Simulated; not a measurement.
# TeF: a trial structure relaxed

Where does this trial cell of TeF go when cell and atoms are let free, and does the end survive a random kick?

Computed with an electronic-structure code (DFT PBE, scalar-relativistic, plane waves, PAW, unless a step's input says otherwise).

## (1) The structure to begin with

The structure is cubic, space group Fm-3m (No. 225). The conventional cell has a = 5.576 Å, b = 5.576 Å, c = 5.576 Å, α = 90.00°, β = 90.00°, γ = 90.00°. Te (site symmetry m-3m) has 6 F at 2.79 Å as nearest neighbours. F (site symmetry m-3m) is surrounded by 6 Te at 2.79 Å.

Coordinates:

```
CELL_PARAMETERS angstrom
0.00000 2.78807 2.78807
2.78807 0.00000 2.78807
2.78807 2.78807 0.00000
ATOMIC_POSITIONS crystal
Te 0.50000 0.50000 0.50000
F 0.00000 0.00000 0.00000
```

A structure generator made this guess: species swapped into a database cell of LaSe (Fm-3m, No. 225), with F on the La sites and Te on the Se sites. The dimensions are guesses.

## (2) A first look at the guess

Contents of input.yaml:

```yaml
crystal:
  lattice:
    - [0.0, 2.78806977, 2.78806977]
    - [2.78806977, 0.0, 2.78806977]
    - [2.78806977, 2.78806977, 0.0]
  atoms:
    - { symbol: Te, position: [0.5, 0.5, 0.5] }
    - { symbol: F, position: [0.0, 0.0, 0.0] }
basis:
  ecutwfc: 420
kpoints:
  mp_grid: { grid: [6, 6, 6] }
hamiltonian:
  xc: pbe
scf:
  occupations: { method: gaussian, width: 0.1 }
  lower_state_search: "off"
output:
  forces: true
  stress: true
  eigenvalues: true
```

The run is started by

```bash
dft run input.yaml --threads 1 --pin off --max-ram 2560MiB --backend cpu --events-out ev --progress --plain --runs-dir out
```

The program printed (excerpt; [...] marks lines left out):

```text
Warning: RAYON_NUM_THREADS=1 ignored (pool sized by the plan → 1); use --threads N
[...]
Pseudopotentials: kind: paw
Pseudopotential: Te, paw, valence charge 16, recommended cutoff 420 eV (normal), Te.paw
Pseudopotential: F, paw, valence charge 7, recommended cutoff 420 eV (normal), F.paw
Functional definition: PBE
[...]
Crystal: 2 atoms, lattice volume = 43.345 Å³
Basis set: ecut = 420 eV, 869 PW (Γ), exchange–correlation on 54×54×54 points (8 copies of the dense FFT grid, shifted against one another)
Bands: 16, of which v1, the nominal top of the filled ones, is band 12 counted from 1 (11 counted from 0)
Symmetry: 48 space group operations
Space group: Fm-3m (ITA 225), of the structure as read, at distance tolerance 3.5e-5 Å
k-points: 16 of 216
[...]
SCF iter   1: F=—  HF=-7785.712263 eV  |F-HF|=—  |Δ(HF+E_count)|=         —  Δρ=1.61e-2  dr2=1.22e-1  ethr=1.77e-3  ⟨swp⟩=5.8  Hψ=1422  notcnv=0
[...]
SCF iter   7: F=-7785.692013 eV  HF=-7785.692013 eV  |F-HF|=6.24e-9  |Δ(HF+E_count)|=   4.94e-8  Δρ=5.05e-6  dr2=1.09e-8  ethr=4.35e-10  ⟨swp⟩=6.6  Hψ=1113  notcnv=0
[...]
SCF converged after 7 iterations
Free energy (F): -7785.692013 eV
[...]
E sigma→0 (E₀):  -7785.675143 eV
Entropy (-TS):   -0.033739 eV (-16.869 meV/atom)
Fermi energy:    7.488498 eV
[...]
--- Forces (eV/Å), atoms counted from 1 ---
  atom   1  Te     0.00000000    -0.00000000     0.00000000
  atom   2  F     -0.00000000     0.00000000     0.00000000
[...]
--- Stress (GPa, compression-positive) ---
       -2.130288       0.000000      -0.000000
        0.000000      -2.130288       0.000000
       -0.000000       0.000000      -2.130288
  P = ⅓ Tr σ = -2.1303 GPa (-21.303 kbar)
--- Band table (eV; the first three rows and the last of 16) ---
  k-point 0: bands = ["-30.2456", "-30.2456", "-30.2456", "-30.2372", "-30.2372", "-15.2042", "-3.9913", "3.1619", "3.1619", "3.1619", "8.7694", "8.7694", "8.7694", "15.5005", "15.7164", "15.7164"]
[...]
```

Wall time 0.81 s (1 thread of Arm Neoverse V2, shared host); peak memory 0.27 GiB.

Read-out: pressure -2.1 GPa, largest force 0.00 eV/Å, gap on this mesh none (metal). The relaxation goes to the converged mesh at once.

## (3) Relaxation on the finer mesh

input.yaml, as its differences from that of step 2:

```diff
@@ -11,3 +11,3 @@
 kpoints:
-  mp_grid: { grid: [6, 6, 6] }
+  mp_grid: { grid: [18, 18, 18] }
 hamiltonian:
@@ -16,3 +16,2 @@
   occupations: { method: gaussian, width: 0.1 }
-  lower_state_search: "off"
 output:
@@ -21 +20,10 @@
   eigenvalues: true
+  write_density: true
+  write_potential: true
+  elf: true
+  volumetric_format: npy
+relax:
+  adjacent_minimum: "off"
+  f_tol: 0.01
+  max_steps: 80
+  cell: { stress_tol: 0.05 }
```

The run is started by

```bash
dft run input.yaml --threads 1 --pin off --max-ram 2560MiB --backend cpu --events-out ev --progress --plain --runs-dir out
```

The program printed:

```text
Warning: RAYON_NUM_THREADS=1 ignored (pool sized by the plan → 1); use --threads N
Engine: dft, aarch64-unknown-linux-gnu
[... 4 set-up lines as earlier in the session ...]
  parameter kappa = 0.804
  parameter beta = 0.06672455060314922
  exchange = pbe_x(kappa = kappa, mu = beta*pi^2/3)
  correlation = pbe_c(beta = beta)
Crystal: 2 atoms, lattice volume = 43.345 Å³
Basis set: ecut = 420 eV, 869 PW (Γ), exchange–correlation on 54×54×54 points (8 copies of the dense FFT grid, shifted against one another)
Bands: 16, of which v1, the nominal top of the filled ones, is band 12 counted from 1 (11 counted from 0)
[... 2 set-up lines as earlier in the session ...]
k-points: 195 of 5832
Non-local potential: Te, projectors of the file, l = 0: 2, l = 1: 2, l = 2: 2, l = 3: 2
Non-local potential: F, projectors of the file, l = 0: 2, l = 1: 2, l = 2: 1
PAW form: soft (Blöchl's): semilocal exchange-correlation on the pseudo side does not see the compensation charge
PAW one-centre angular grid: Te, 590 points (default); XC on 64 Gauss nodes
PAW one-centre angular grid: F, 110 points (default); XC on 64 Gauss nodes
Initial density: superposition of atomic densities (neutral atoms: chi_scale 0, normalization atom), corrected by the library's trained network
Initial wavefunctions: pseudopotential atomic-orbital guess
Functional: x = pbe(κ = 0.804, μ = 0.2195149727645171), c = pbe(β = 0.06672455060314922)
SCF iter   1: F=—  HF=-7785.733551 eV  |F-HF|=—  |Δ(HF+E_count)|=         —  Δρ=1.77e-2  dr2=1.46e-1  ethr=1.77e-3  ⟨swp⟩=5.7  Hψ=17333  notcnv=0
preconditioner: auto → Kerker (q_TF=auto, 2.455 Å⁻¹)  [metal: Δε(μ)=0.007 eV  Ē_g=10.921 eV  σ=0.100 eV  W_gap=0.04  n_scr=14 (ndim 8)  ℏωp=18.7 eV  f_vac=0.000  D(μ)=4.62/eV (n_scr^D=58)]
SCF iter   2: F=—  HF=-7785.714789 eV  |F-HF|=—  |Δ(HF+E_count)|=   1.88e-2  Δρ=6.96e-3  dr2=3.39e-2  ethr=6.36e-4  ⟨swp⟩=1.4  Hψ=4812  notcnv=0  defer=1
SCF iter   3: F=—  HF=-7785.708983 eV  |F-HF|=—  |Δ(HF+E_count)|=   5.81e-3  Δρ=1.53e-3  dr2=1.89e-3  ethr=1.47e-4  ⟨swp⟩=1.0  Hψ=3069  notcnv=0  defer=1
SCF iter   4: F=—  HF=-7785.708494 eV  |F-HF|=—  |Δ(HF+E_count)|=   4.89e-4  Δρ=4.13e-4  dr2=8.79e-5  ethr=8.22e-6  ⟨swp⟩=2.1  Hψ=4500  notcnv=0  defer=1
SCF iter   5: F=—  HF=-7785.708475 eV  |F-HF|=—  |Δ(HF+E_count)|=   1.90e-5  Δρ=1.61e-4  dr2=7.43e-6  ethr=3.82e-7  ⟨swp⟩=2.0  Hψ=5280  notcnv=0  defer=1
SCF iter   6: F=—  HF=-7785.708479 eV  |F-HF|=—  |Δ(HF+E_count)|=   4.11e-6  Δρ=2.22e-5  dr2=1.84e-7  ethr=3.23e-8  ⟨swp⟩=2.0  Hψ=4183  notcnv=0  defer=1
SCF iter   7: F=-7785.708479 eV  HF=-7785.708479 eV  |F-HF|=5.17e-9  |Δ(HF+E_count)|=   9.79e-8  Δρ=5.63e-6  dr2=1.29e-8  ethr=4.35e-10  ⟨swp⟩=10.2  Hψ=21868  notcnv=0
SCF 1 converged in 7 iterations: F = -7785.708479 eV  dr2 = 1.29e-8
relax step   1: F+E_penalty+E_count = -7785.70847938 eV  Δ(F+E_penalty+E_count) = +0.000e0 eV  max|allowed force component| = 1.129e-29 eV/Å  Δτ_max = 0.0000 Å  P = -2.327 GPa  Ω = 43.345 Å³  (7 SCF iters, dr2 threshold 1.00e-7 eV, accepted)
Crystal: 2 atoms, lattice volume = 39.279 Å³
Basis set: ecut = 420 eV, 749 PW (Γ), exchange–correlation on 54×54×54 points (8 copies of the dense FFT grid, shifted against one another)
Initial density: handed on by an earlier stage of this run
Initial wavefunctions: those handed on with the density
iter 1 solved again at ethr=4.05e-4 eV; its pass at ethr=3.10e-3 eV (dr2=9.32e-2 eV) is discarded
SCF iter   1: F=—  HF=-7785.725727 eV  |F-HF|=—  |Δ(HF+E_count)|=         —  Δρ=1.30e-2  dr2=9.17e-2  ethr=4.05e-4  ⟨swp⟩=1.5  Hψ=21032  notcnv=0
preconditioner: auto → Kerker (q_TF=auto, 2.495 Å⁻¹)  [metal: Δε(μ)=0.008 eV  Ē_g=11.233 eV  σ=0.100 eV  W_gap=0.05  n_scr=14 (ndim 8)  ℏωp=19.7 eV  f_vac=0.000  D(μ)=5.61/eV (n_scr^D=88)]
SCF iter   2: F=—  HF=-7785.715050 eV  |F-HF|=—  |Δ(HF+E_count)|=   1.07e-2  Δρ=6.73e-3  dr2=2.99e-2  ethr=3.99e-4  ⟨swp⟩=1.0  Hψ=3120  notcnv=0
SCF iter   3: F=—  HF=-7785.708944 eV  |F-HF|=—  |Δ(HF+E_count)|=   6.11e-3  Δρ=1.36e-3  dr2=1.49e-3  ethr=1.30e-4  ⟨swp⟩=1.0  Hψ=3120  notcnv=0
SCF iter   4: F=—  HF=-7785.708677 eV  |F-HF|=—  |Δ(HF+E_count)|=   2.67e-4  Δρ=3.16e-4  dr2=2.36e-5  ethr=6.50e-6  ⟨swp⟩=2.0  Hψ=4303  notcnv=0
SCF iter   5: F=—  HF=-7785.708691 eV  |F-HF|=—  |Δ(HF+E_count)|=   1.45e-5  Δρ=1.00e-4  dr2=2.96e-6  ethr=1.03e-7  ⟨swp⟩=2.0  Hψ=5164  notcnv=0
SCF iter   6: F=—  HF=-7785.708692 eV  |F-HF|=—  |Δ(HF+E_count)|=   6.57e-7  Δρ=2.71e-5  dr2=3.37e-7  ethr=1.29e-8  ⟨swp⟩=2.9  Hψ=5442  notcnv=0
SCF iter   7: F=-7785.708692 eV  HF=-7785.708692 eV  |F-HF|=7.68e-9  |Δ(HF+E_count)|=   1.20e-7  Δρ=5.21e-6  dr2=1.06e-8  ethr=8.70e-10  ⟨swp⟩=10.1  Hψ=22711  notcnv=0
SCF 2 converged in 7 iterations: F = -7785.708692 eV  dr2 = 1.06e-8
relax step   2: F+E_penalty+E_count = -7785.70869201 eV  Δ(F+E_penalty+E_count) = -2.126e-4 eV  max|allowed force component| = 1.193e-29 eV/Å  Δτ_max = 0.0000 Å  P = +3.444 GPa  Ω = 39.279 Å³  energy of the carried Pulay correction = +7.999e-3 eV  (7 SCF iters, dr2 threshold 2.00e-7 eV, rejected (line search))
Crystal: 2 atoms, lattice volume = 41.609 Å³
iter 1 solved again at ethr=1.35e-4 eV; its pass at ethr=3.10e-3 eV (dr2=3.10e-2 eV) is discarded
SCF iter   1: F=—  HF=-7785.732332 eV  |F-HF|=—  |Δ(HF+E_count)|=         —  Δρ=7.06e-3  dr2=3.04e-2  ethr=1.35e-4  ⟨swp⟩=1.0  Hψ=21038  notcnv=0
preconditioner: auto → Kerker (q_TF=auto, 2.472 Å⁻¹)  [metal: Δε(μ)=0.004 eV  Ē_g=11.058 eV  σ=0.100 eV  W_gap=0.02  n_scr=14 (ndim 8)  ℏωp=19.1 eV  f_vac=0.000  D(μ)=4.77/eV (n_scr^D=58)]
SCF iter   2: F=—  HF=-7785.728244 eV  |F-HF|=—  |Δ(HF+E_count)|=   4.09e-3  Δρ=3.54e-3  dr2=9.60e-3  ethr=1.32e-4  ⟨swp⟩=1.0  Hψ=3120  notcnv=0
SCF iter   3: F=—  HF=-7785.726088 eV  |F-HF|=—  |Δ(HF+E_count)|=   2.16e-3  Δρ=6.57e-4  dr2=3.13e-4  ethr=4.17e-5  ⟨swp⟩=1.0  Hψ=3120  notcnv=0
SCF iter   4: F=—  HF=-7785.726042 eV  |F-HF|=—  |Δ(HF+E_count)|=   4.67e-5  Δρ=1.68e-4  dr2=7.84e-6  ethr=1.36e-6  ⟨swp⟩=2.1  Hψ=4232  notcnv=0
SCF iter   5: F=—  HF=-7785.726050 eV  |F-HF|=—  |Δ(HF+E_count)|=   8.29e-6  Δρ=5.80e-5  dr2=1.08e-6  ethr=3.41e-8  ⟨swp⟩=2.1  Hψ=5227  notcnv=0
SCF iter   6: F=—  HF=-7785.726050 eV  |F-HF|=—  |Δ(HF+E_count)|=   4.35e-7  Δρ=1.57e-5  dr2=1.28e-7  ethr=4.69e-9  ⟨swp⟩=2.1  Hψ=5094  notcnv=0
SCF iter   7: F=—  HF=-7785.726050 eV  |F-HF|=—  |Δ(HF+E_count)|=   6.26e-8  Δρ=3.18e-6  dr2=5.22e-9  ethr=5.57e-10  ⟨swp⟩=2.0  Hψ=4169  notcnv=0
SCF iter   8: F=—  HF=-7785.726050 eV  |F-HF|=—  |Δ(HF+E_count)|=   3.45e-9  Δρ=8.86e-7  dr2=2.41e-10  ethr=2.27e-11  ⟨swp⟩=2.6  Hψ=5342  notcnv=0
SCF iter   9: F=-7785.726050 eV  HF=-7785.726050 eV  |F-HF|=0.00e0  |Δ(HF+E_count)|=  3.26e-10  Δρ=1.61e-7  dr2=7.20e-12  ethr=1.00e-12  ⟨swp⟩=6.2  Hψ=13365  notcnv=0
SCF 3 converged in 9 iterations: F = -7785.726050 eV  dr2 = 7.20e-12
relax step   3: F+E_penalty+E_count = -7785.72605042 eV  Δ(F+E_penalty+E_count) = -1.757e-2 eV  max|allowed force component| = 1.275e-29 eV/Å  Δτ_max = 0.0000 Å  P = -0.226 GPa  Ω = 41.609 Å³  energy of the carried Pulay correction = +3.323e-3 eV  (9 SCF iters, accepted)
[... 12 lines left out ...]
relax step   4: F+E_penalty+E_count = -7785.72651578 eV  Δ(F+E_penalty+E_count) = -4.654e-4 eV  max|allowed force component| = 6.229e-30 eV/Å  Δτ_max = 0.0000 Å  P = +0.017 GPa  Ω = 41.430 Å³  energy of the carried Pulay correction = +3.671e-3 eV  (6 SCF iters, dr2 threshold 1.27e-7 eV, accepted)
[... 10 lines left out ...]
relax step   5: F+E_penalty+E_count = -7785.72375694 eV  Δ(F+E_penalty+E_count) = +2.759e-3 eV  max|allowed force component| = 5.095e-30 eV/Å  Δτ_max = 0.0000 Å  P = -0.130 GPa  Ω = 41.430 Å³  stress off target by 1.30e-1 GPa  SCF on the basis re-selected at this cell (its energy is not comparable with the rows above)  (6 SCF iters)
[... 13 lines left out ...]
relax step   6: F+E_penalty+E_count = -7785.72396856 eV  Δ(F+E_penalty+E_count) = -2.116e-4 eV  max|allowed force component| = 9.335e-30 eV/Å  Δτ_max = 0.0000 Å  P = -0.005 GPa  Ω = 41.340 Å³  energy of the carried Pulay correction = +1.735e-4 eV  (6 SCF iters, dr2 threshold 4.21e-8 eV, accepted)
iter 1 solved again at ethr=2.29e-7 eV; its pass at ethr=3.10e-3 eV (dr2=5.26e-5 eV) is discarded
SCF iter   1: F=—  HF=-7785.723810 eV  |F-HF|=—  |Δ(HF+E_count)|=         —  Δρ=1.44e-5  dr2=1.29e-8  ethr=2.29e-7  ⟨swp⟩=3.0  Hψ=24873  notcnv=0
eigensolver tolerance schedule: the retry pair's looser diagonalisation over-reported the residual by 4072.76 of it (diagonalisation noise at 0.43 of the residual, at the tolerance the schedule requests for it); recorded, not acted on — ethr = c·dr2/N_el stays at c = 1.0e-1
preconditioner: auto → Kerker (q_TF=auto, 2.474 Å⁻¹)  [metal: Δε(μ)=0.002 eV  Ē_g=11.041 eV  σ=0.100 eV  W_gap=0.01  n_scr=14 (ndim 8)  ℏωp=19.2 eV  f_vac=0.000  D(μ)=5.29/eV (n_scr^D=64)]
SCF iter   2: F=—  HF=-7785.723813 eV  |F-HF|=—  |Δ(HF+E_count)|=   2.94e-6  Δρ=6.87e-6  dr2=2.53e-9  ethr=5.61e-11  ⟨swp⟩=3.0  Hψ=5963  notcnv=0
SCF iter   3: F=—  HF=-7785.723813 eV  |F-HF|=—  |Δ(HF+E_count)|=   2.80e-9  Δρ=1.11e-6  dr2=3.48e-10  ethr=1.10e-11  ⟨swp⟩=2.0  Hψ=4351  notcnv=0
iter 4 did not close the SCF: its close was put off for the readings that it lacked (scf_convergence_deferred on its scf_iter line)
SCF iter   4: F=-7785.723813 eV  HF=-7785.723813 eV  |F-HF|=1.46e-11  |Δ(HF+E_count)|=  3.64e-12  Δρ=2.94e-7  dr2=1.26e-11  ethr=1.51e-12  ⟨swp⟩=3.0  Hψ=5651  notcnv=0
iter 5 did not close the SCF: its close was put off for the readings that it lacked (scf_convergence_deferred on its scf_iter line)
SCF iter   5: F=-7785.723813 eV  HF=-7785.723813 eV  |F-HF|=2.73e-12  |Δ(HF+E_count)|=  5.46e-12  Δρ=1.21e-7  dr2=3.65e-12  ethr=1.00e-12  ⟨swp⟩=1.0  Hψ=3120  notcnv=0
iter 6 did not close the SCF: its close was put off for the readings that it lacked (scf_convergence_deferred on its scf_iter line)
SCF iter   6: F=-7785.723813 eV  HF=-7785.723813 eV  |F-HF|=9.09e-13  |Δ(HF+E_count)|=  1.82e-12  Δρ=2.11e-8  dr2=1.98e-13  ethr=1.00e-12  ⟨swp⟩=1.0  Hψ=3120  notcnv=0
iter 7 did not close the SCF: its close was put off for the readings that it lacked (scf_convergence_deferred on its scf_iter line)
SCF iter   7: F=-7785.723813 eV  HF=-7785.723813 eV  |F-HF|=0.00e0  |Δ(HF+E_count)|=  1.82e-12  Δρ=5.87e-9  dr2=1.22e-14  ethr=1.00e-12  ⟨swp⟩=1.0  Hψ=3120  notcnv=0
SCF iter   8: F=-7785.723813 eV  HF=-7785.723813 eV  |F-HF|=0.00e0  |Δ(HF+E_count)|=    0.00e0  Δρ=7.51e-10  dr2=1.56e-16  ethr=1.00e-12  ⟨swp⟩=3.0  Hψ=9571  notcnv=0
SCF 7 converged in 8 iterations: F = -7785.723813 eV  dr2 = 1.56e-16
relax step   7: F+E_penalty+E_count = -7785.72381321 eV  Δ(F+E_penalty+E_count) = +1.554e-4 eV  max|allowed force component| = 5.596e-30 eV/Å  Δτ_max = 0.0000 Å  P = -0.011 GPa  Ω = 41.340 Å³  stress off target by 1.05e-2 GPa  SCF on the basis re-selected at this cell (its energy is not comparable with the rows above)  (8 SCF iters)
basis re-selected at this cell: Δ(F+E_penalty+E_count) = +1.554e-4 eV, ΔP = -0.005 GPa vs the last step (what re-selecting the basis moved, of the pressure what is left beyond the Pulay correction that the steps carried, after the strain that the cell walked since its last selection, with what the two solves' SCF thresholds leave and, on support functions, any second-order correction that the steps lacked; it is no measure of the basis error at this ecutwfc). This SCF's stress stands 1.05e-2 GPa from its target on what of the cell is left free (relax.cell.stress_tol is 5.00e-2 GPa) and its largest allowed force component is 5.60e-30 eV/Å (relax.f_tol is 1.00e-2 eV/Å): within both
SCF converged after 8 iterations
Free energy (F): -7785.723813 eV
Harris-Foulkes:  -7785.723813 eV  (|F-HF|=0.00e0)
Internal energy: -7785.697368 eV  (E = F + TS)
E sigma→0 (E₀):  -7785.710590 eV
Entropy (-TS):   -0.026445 eV (-13.223 meV/atom)
Fermi energy:    8.214879 eV
--- Per-component energies (eV) ---
  E_band       = -289.259717
  E_kinetic    = 383.748370
  E_local      = -1640.049023  (includes V_loc(G=0)·N_el)
  E_nonlocal   = -237.657145
  E_hartree    = 926.023612
  E_xc         = -202.106122
  E_vxc        = -203.668671  (∫ρ·V_xc dr)
  E_paw        = -4861.166647  (= ΣΔE_a)
  E_vpaw       = -443.682343  (= ΣTr[D̂ρ^β])
  E_aug_tail   = 0.001871  (compensation charges beyond the density's cutoff)
  E_ewald      = -2154.492283
  E_smearing   = -0.026445  (= −TS)
  E_closure    = -0.000000  (closes the sum)
  Σ components = -7785.723813   (vs F -7785.723813, Δ=0.00e0)
--- Forces (eV/Å), atoms counted from 1 ---
  atom   1  Te     0.00000000     0.00000000    -0.00000000
  atom   2  F     -0.00000000     0.00000000    -0.00000000
  max |Σ_I F_I| component: 1.19e-29 eV/Å
--- Stress (GPa, compression-positive) ---
       -0.010542      -0.000000      -0.000000
       -0.000000      -0.010542      -0.000000
       -0.000000      -0.000000      -0.010542
  P = ⅓ Tr σ = -0.0105 GPa (-0.105 kbar)
--- Band table (eV; the first three rows and the last of 195) ---
  k-point 0: bands = ["-29.6049", "-29.6049", "-29.6049", "-29.5963", "-29.5963", "-14.7233", "-3.4229", "3.6548", "3.6548", "3.6548", "9.6259", "9.6259", "9.6259", "16.3995", "16.3995", "16.3995"]
  k-point 1: bands = ["-29.6048", "-29.6048", "-29.6048", "-29.5963", "-29.5963", "-14.7199", "-3.4167", "3.6581", "3.6581", "3.6663", "9.4339", "9.5738", "9.5738", "16.1719", "16.4711", "16.4711"]
  k-point 2: bands = ["-29.6047", "-29.6045", "-29.6045", "-29.5963", "-29.5963", "-14.7101", "-3.3987", "3.6671", "3.6671", "3.6992", "8.9313", "9.4282", "9.4282", "15.7582", "16.6739", "16.6739"]
  k-point 194: bands = ["-29.6033", "-29.6018", "-29.5982", "-29.5981", "-29.5947", "-14.5751", "-2.4893", "2.1838", "2.4074", "4.0879", "7.3097", "7.9837", "8.1171", "15.8390", "17.2237", "18.5559"]
--- Relaxed structure (5 steps of the walk, 4 accepted, 2 SCFs on fresh bases) ---
  F+E_penalty+E_count = -7785.72381321 eV   max|allowed force component| = 5.596e-30 eV/Å   (the final SCF, on the basis selected at the relaxed cell)
  cell:  # Å, volume = 41.3403 Å³
    - [2.1018409683552896e-34, 2.7444023018668866, 2.7444023018668866]
    - [2.7444023018668866, 1.3693812290548312e-34, 2.7444023018668866]
    - [2.7444023018668866, 2.7444023018668866, 3.280145746176536e-34]
  atoms:
    - { symbol: Te, position: [0.5, 0.5, 0.5] }
    - { symbol: F, position: [9.227518001984375e-47, -7.722320030029476e-47, -9.292961392069371e-47] }
```

It took 48 s on 1 thread of Arm Neoverse V2, shared host; peak memory 0.41 GiB.

The steps of the relaxation:

```csv
step,energy from step 1 (eV/cell),largest force component (eV/Å),pressure (GPa),volume (Å³)
1,0.0000,0.0000,-2.33,43.35
2,-0.0002,0.0000,3.44,39.28
3,-0.0176,0.0000,-0.23,41.61
4,-0.0180,0.0000,0.02,41.43
5,-0.0153,0.0000,-0.13,41.43
6,-0.0155,0.0000,-0.01,41.34
7,-0.0153,0.0000,-0.01,41.34
```

Step 1 is the start. Steps 5, 7 each repeat the geometry before them on a plane-wave basis chosen anew, so the energy can jump there without any move. Step 2 was tried and not accepted.

Lengths and angles in the start's conventional setting:

|  | before | after | change |
| --- | --- | --- | --- |
| a (Å) | 5.576 | 5.489 | -1.6 % |
| b (Å) | 5.576 | 5.489 | -1.6 % |
| c (Å) | 5.576 | 5.489 | -1.6 % |
| volume (Å³/atom) | 21.67 | 20.67 | -4.6 % |
| shortest distance (Å) | 2.788 | 2.744 | -1.6 % |
| space group (0.01 Å) | Fm-3m | Fm-3m | same |

Forces and stress were held to the start's 48 operations: a distortion of lower symmetry was not tested.

The maps below are laid out on this run's own conventional cell (a, b, c = 5.489, 5.489, 5.489 Å).

Density in a lattice plane of the grid's cell (edges 5.49 and 5.49 Å, at 0.000 of the third edge), which holds Te and F.

Ten even steps from ' ' (0.07 e/Å³) to '@' (17.50 e/Å³):
```
++--..            ..--++##++--..            ..--
....                ..::::::..                ..
                                                
                                                
                                                
                                                
                                                
::::..                ......                ..::
##++--..            ..--++--..            ..--++
@@%%==..            ::**%%**::            ..==%%
##++--..            ..--++--..            ..--++
::::..                ......                ..::
                                                
                                                
                                                
                                                
                                                
....                ..::::::..                ..
++--..            ..--++##++--..            ..--
%%**::            ..==%%@@%%==..            ::**
```
Columns run along the first of these edges and rows up along the second, over one cell in 24 and 20 even steps from the bottom left corner. Atoms in the plane (fractional): Te at (0.00, 0.50), Te at (0.50, 0.00), F at (0.00, 0.00), F at (0.50, 0.50).

ELF in the same plane.

Values, 12 rows by 12 columns:
```
0.78 0.77 0.28 0.23 0.52 0.31 0.10 0.31 0.52 0.23 0.28 0.77
0.42 0.28 0.08 0.18 0.54 0.52 0.48 0.52 0.54 0.18 0.08 0.28
0.23 0.23 0.18 0.11 0.18 0.23 0.23 0.23 0.18 0.10 0.18 0.23
0.48 0.52 0.54 0.18 0.08 0.28 0.42 0.28 0.08 0.18 0.54 0.52
0.10 0.31 0.52 0.23 0.28 0.77 0.78 0.77 0.28 0.23 0.52 0.31
0.02 0.10 0.48 0.23 0.42 0.78 0.44 0.78 0.42 0.23 0.48 0.10
0.10 0.31 0.52 0.23 0.28 0.77 0.78 0.77 0.28 0.23 0.52 0.31
0.48 0.52 0.54 0.18 0.08 0.28 0.42 0.28 0.08 0.18 0.54 0.52
0.23 0.23 0.18 0.10 0.18 0.23 0.23 0.23 0.18 0.11 0.18 0.23
0.42 0.28 0.08 0.18 0.54 0.52 0.48 0.52 0.54 0.18 0.08 0.28
0.78 0.77 0.28 0.23 0.52 0.31 0.10 0.31 0.52 0.23 0.28 0.77
0.44 0.78 0.42 0.23 0.48 0.10 0.02 0.10 0.48 0.23 0.42 0.78
```
Columns run along the first of these edges and rows up along the second, over one cell in 12 and 12 even steps from the bottom left corner. Atoms in the plane (fractional): Te at (0.00, 0.50), Te at (0.50, 0.00), F at (0.00, 0.00), F at (0.50, 0.50).

Both are smooth fields of the valence electrons: close to the nuclei they are not physical.

Outside the cores ELF peaks at 0.81 in the shell around F, 0.6 Å from F; 0.60 beside Te, off the lines to its neighbours, 1.3 Å from Te.

(Continued in part 2 of 2.)
